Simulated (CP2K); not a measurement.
# PBE/DZVP-MOLOPT-SR-GTH (core potential) run of C2H5BO (SMILES B1CCO1)

Aim: the vertical ionisation energy of C2H5BO at PBE/DZVP-MOLOPT-SR-GTH (core potential), from 2 runs. 

The results are computed with CP2K 2026.2.

1 further run of the same task is left out (set aside as unsound or not needed).

### Step 1. The system as given

C2H5BO has 9 atoms, charge 0, and is taken as a singlet. As SMILES, `B1CCO1`. The coordinates come from a PBE0-D4/def2-TZVP relaxation.

Bond lengths: B1–C2 1.580 Å, C2–C3 1.533 Å, B1–O4 1.364 Å, C3–O4 1.455 Å, B1–H5 1.195 Å, C2–H6 1.091 Å, C2–H7 1.091 Å, C3–H8 1.092 Å, C3–H9 1.092 Å. Some angles: B1–C2–C3 80.2°, C2–B1–O4 95.4°, C2–C3–O4 93.7°, B1–O4–C3 90.7°, B1–C2–H6 117.4°, B1–C2–H7 117.4°, C3–C2–H6 115.4°, C3–C2–H7 115.4°, C2–B1–H5 139.9°, O4–B1–H5 124.7°.

### Step 2. The energy at PBE/DZVP-MOLOPT-SR-GTH (core potential)

Input file run.inp:

```
&GLOBAL
 PROJECT run
 RUN_TYPE ENERGY
 PRINT_LEVEL MEDIUM
&END GLOBAL

&FORCE_EVAL
 METHOD Quickstep
 &DFT
  BASIS_SET_FILE_NAME BASIS_MOLOPT
  POTENTIAL_FILE_NAME GTH_POTENTIALS
  &QS
   METHOD GPW
   EPS_DEFAULT 1.0E-10
  &END QS
  &MGRID
   CUTOFF 400
   REL_CUTOFF 50
   NGRIDS 4
  &END MGRID
  # isolated system
  &POISSON
   PERIODIC NONE
   POISSON_SOLVER MULTIPOLE
  &END POISSON
  &SCF
   SCF_GUESS ATOMIC
   EPS_SCF 1.0E-06
   MAX_SCF 40
   &OT
    MINIMIZER DIIS
    PRECONDITIONER FULL_ALL
   &END OT
   &OUTER_SCF
    EPS_SCF 1.0E-06
    MAX_SCF 5
   &END OUTER_SCF
  &END SCF
  # functional
  &XC
   &XC_FUNCTIONAL PBE
   &END XC_FUNCTIONAL
  &END XC
  # extra output
  &PRINT
   &MOMENTS
    PERIODIC F
    REFERENCE COM
    MAX_MOMENT 1
   &END MOMENTS
   &MO_CUBES
    NLUMO 5
    NHOMO -1
    WRITE_CUBE F
   &END MO_CUBES
   &HIRSHFELD OFF
   &END HIRSHFELD
  &END PRINT
 &END DFT
 # atoms, cell and kinds
 &SUBSYS
  # box in angstrom
  &CELL
   ABC 9.5 10 10.6
   PERIODIC NONE
  &END CELL
  &COORD
   SCALED T
   B    0.42070526   0.53379500   0.42869340
   C    0.51634737   0.56532500   0.54690094
   C    0.45270526   0.43166500   0.58904245
   O    0.36994737   0.41577500   0.47452358
   H    0.38971579   0.58090500   0.32892925
   H    0.48795789   0.65152500   0.60456132
   H    0.63005263   0.56503500   0.53275000
   H    0.38333684   0.43549500   0.67107075
   H    0.52630526   0.34847500   0.59883491
  &END COORD
  &KIND B
   BASIS_SET DZVP-MOLOPT-SR-GTH-q3
   POTENTIAL GTH-PBE-q3
  &END KIND
  &KIND C
   BASIS_SET DZVP-MOLOPT-SR-GTH-q4
   POTENTIAL GTH-PBE-q4
  &END KIND
  &KIND O
   BASIS_SET DZVP-MOLOPT-SR-GTH-q6
   POTENTIAL GTH-PBE-q6
  &END KIND
  &KIND H
   BASIS_SET DZVP-MOLOPT-SR-GTH-q1
   POTENTIAL GTH-PBE-q1
  &END KIND
 &END SUBSYS
&END FORCE_EVAL
```

Started as:

```
$ OMP_NUM_THREADS=1 cp2k.psmp run.inp > run.out
```

Output (excerpt; [...] marks lines left out):

```text
CP2K| version string:                                       CP2K version 2026.2
[...]
 GLOBAL| Method name                                                        CP2K
[...]
 GLOBAL| Run type                                                         ENERGY
[...]
 DFT| Spin restricted Kohn-Sham (RKS) calculation                            RKS
 DFT| Multiplicity                                                             1
[...]
 DFT| Charge                                                                   0
[...]
 FUNCTIONAL| PBE:
 QS| Method:                                                                 GPW
[...]
 QS| Density cutoff [a.u.]:                                                200.0
[...]
 QS| Relative density cutoff [a.u.]:                                        25.0
[...]
                             - Atoms:                                          9
[...]
                             - Spherical basis functions:                     77
[...]
 Number of electrons:                                                         22
[...]
     1 OT DIIS     0.15E+00    2.2     0.26519334       -30.1457647008 -3.01E+01
[...]
    29 OT DIIS     0.15E+00    2.0     0.00000094       -33.1897024209 -3.59E-11
  *** SCF run converged in    29 steps ***
[...]
  Overlap energy of the core charge distribution:               0.00000363476779
  Self energy of the core charge distribution:                -81.30803171057127
  Core Hamiltonian energy:                                     24.85790742792658
  Hartree energy:                                              33.13856708582581
  Exchange-correlation energy:                                 -9.87814885882945
  Total energy:                                               -33.18970242088055
[...]
                     Mulliken Population Analysis
 #  Atom  Element  Kind  Atomic population                           Net charge
       1     B        1          2.930600                              0.069400
       2     C        2          4.246328                             -0.246328
       3     C        2          4.071667                             -0.071667
       4     O        3          6.146345                             -0.146345
       5     H        4          0.936943                              0.063057
       6     H        4          0.921426                              0.078574
       7     H        4          0.921308                              0.078692
       8     H        4          0.912735                              0.087265
       9     H        4          0.912647                              0.087353
 # Total charge                             22.000000                 -0.000000
[...]
  Dipole moment [Debye]
    X=  0.1023562E+01 Y=  0.5021457E+00 Z=  0.1235839E+01  Total=      1.6814064
[...]
 HOMO - LUMO gap [eV] :    5.942746
 ENERGY| Total FORCE_EVAL ( QS ) energy [hartree]            -33.189702420880550
[...]
```

Run time: 63 s. Hardware: 1 thread of Intel Xeon at 2.70GHz, shared host; peak memory 0.84 GiB.

### Step 3. The doublet cation, same level

Input file molecule.xyz:

```xyz
9

B     -0.402600     0.301700    -1.082000
C      0.506000     0.617000     0.171000
C     -0.098600    -0.719600     0.617700
O     -0.884800    -0.878500    -0.596200
H     -0.697000     0.772800    -2.139500
H      0.236300     1.479000     0.782200
H      1.586200     0.614100     0.021000
H     -0.757600    -0.681300     1.487200
H      0.600600    -1.551500     0.721500
```

Input file mol.inp:

```
&FORCE_EVAL
 METHOD QUICKSTEP
 &DFT
  BASIS_SET_FILE_NAME BASIS_MOLOPT
  POTENTIAL_FILE_NAME GTH_POTENTIALS
  CHARGE 1
  MULTIPLICITY 2
  SPIN_POLARIZED T
  &QS
   METHOD GPW
   EPS_DEFAULT 1.0E-10
  &END QS
  &MGRID
   CUTOFF 400
   REL_CUTOFF 50
   NGRIDS 4
  &END MGRID
  &POISSON
   PERIODIC NONE
   POISSON_SOLVER MULTIPOLE
  &END POISSON
  &SCF
   SCF_GUESS ATOMIC
   EPS_SCF 1.0E-05
   MAX_SCF 40
   &OT ON
    MINIMIZER DIIS
    PRECONDITIONER FULL_ALL
   &END OT
   &OUTER_SCF
    EPS_SCF 1.0E-05
    MAX_SCF 2
   &END OUTER_SCF
  &END SCF
  &XC
   &XC_FUNCTIONAL PBE
   &END XC_FUNCTIONAL
  &END XC
  &PRINT
   &MOMENTS
    PERIODIC F
    REFERENCE COM
    MAX_MOMENT 1
   &END MOMENTS
   &MO_CUBES
    NLUMO 2
    NHOMO -1
    WRITE_CUBE F
   &END MO_CUBES
   &HIRSHFELD OFF
   &END HIRSHFELD
  &END PRINT
 &END DFT
 &SUBSYS
  &CELL
   ABC [angstrom] 9.5 10 10.6
   PERIODIC NONE
  &END CELL
  &TOPOLOGY
   COORD_FILE_NAME molecule.xyz
   COORD_FILE_FORMAT XYZ
   &CENTER_COORDINATES
   &END CENTER_COORDINATES
  &END TOPOLOGY
  &KIND B
   BASIS_SET DZVP-MOLOPT-SR-GTH-q3
   POTENTIAL GTH-PBE-q3
  &END KIND
  &KIND C
   BASIS_SET DZVP-MOLOPT-SR-GTH-q4
   POTENTIAL GTH-PBE-q4
  &END KIND
  &KIND O
   BASIS_SET DZVP-MOLOPT-SR-GTH-q6
   POTENTIAL GTH-PBE-q6
  &END KIND
  &KIND H
   BASIS_SET DZVP-MOLOPT-SR-GTH-q1
   POTENTIAL GTH-PBE-q1
  &END KIND
 &END SUBSYS
&END FORCE_EVAL

&GLOBAL
 PROJECT_NAME mol
 RUN_TYPE ENERGY
 PRINT_LEVEL MEDIUM
&END GLOBAL
```

Started as:

```
$ OMP_NUM_THREADS=1 cp2k.psmp -i mol.inp -o mol.out
```

Output (excerpt; [...] marks lines left out):

```text
CP2K| version string:                                       CP2K version 2026.2
[...]
 GLOBAL| Method name                                                        CP2K
[...]
 GLOBAL| Run type                                                         ENERGY
[...]
 DFT| Spin unrestricted (spin-polarized) Kohn-Sham calculation               UKS
 DFT| Multiplicity                                                             2
[...]
 DFT| Charge                                                                   1
[...]
 FUNCTIONAL| PBE:
 QS| Method:                                                                 GPW
[...]
 QS| Density cutoff [a.u.]:                                                200.0
[...]
 QS| Relative density cutoff [a.u.]:                                        25.0
[...]
                             - Atoms:                                          9
[...]
                             - Spherical basis functions:                     77
[...]
 Number of electrons:                                                         11
[...]
     1 OT DIIS     0.15E+00    3.2     0.12864698       -29.9459384337 -2.99E+01
[...]
     6 OT DIIS     0.15E+00    4.0     0.00000711       -32.8044987874 -1.64E-07
  *** SCF run converged in     6 steps ***
[...]
  Overlap energy of the core charge distribution:               0.00000363476617
  Self energy of the core charge distribution:                -81.30803171057127
  Core Hamiltonian energy:                                     24.45332209555202
  Hartree energy:                                              33.56666878415209
  Exchange-correlation energy:                                 -9.51646159126118
  Total energy:                                               -32.80449878736218
[...]
  Dipole moment [Debye]
    X=  0.1634346E+01 Y=  0.2083068E+01 Z=  0.5113093E+00  Total=      2.6966079
[...]
 HOMO - LUMO gap [eV] :    0.470744
 ENERGY| Total FORCE_EVAL ( QS ) energy [hartree]            -32.804498787362178
[...]
```

It took 2.9 min on 1 thread of Intel Xeon at 2.70GHz, shared host; peak memory 1.1 GiB.

### Step 4. Outcome

At PBE/DZVP-MOLOPT-SR-GTH (core potential):

| quantity | value |
| --- | --- |
| singlet C2H5BO: total energy | -33.18970 Eh |
| singlet C2H5BO: dipole moment | 1.68 D |
| singlet C2H5BO: HOMO energy | -6.90 eV |
| singlet C2H5BO: LUMO energy | -0.95 eV |
| singlet C2H5BO: HOMO–LUMO gap | 5.94 eV |
| doublet cation: total energy | -32.80450 Eh |
| doublet cation: HOMO energy (highest over α and β) | -14.50 eV |
| doublet cation: LUMO energy (lowest over α and β) | -14.03 eV |
| doublet cation: ⟨S²⟩ | 0.753 |
| vertical ionisation energy (to the doublet cation) | 10.482 eV |

In words: Removing an electron at fixed nuclei costs 10.48 eV (1011 kJ/mol). The negative HOMO energy of the first species, 6.90 eV, lies 3.59 eV below that difference.
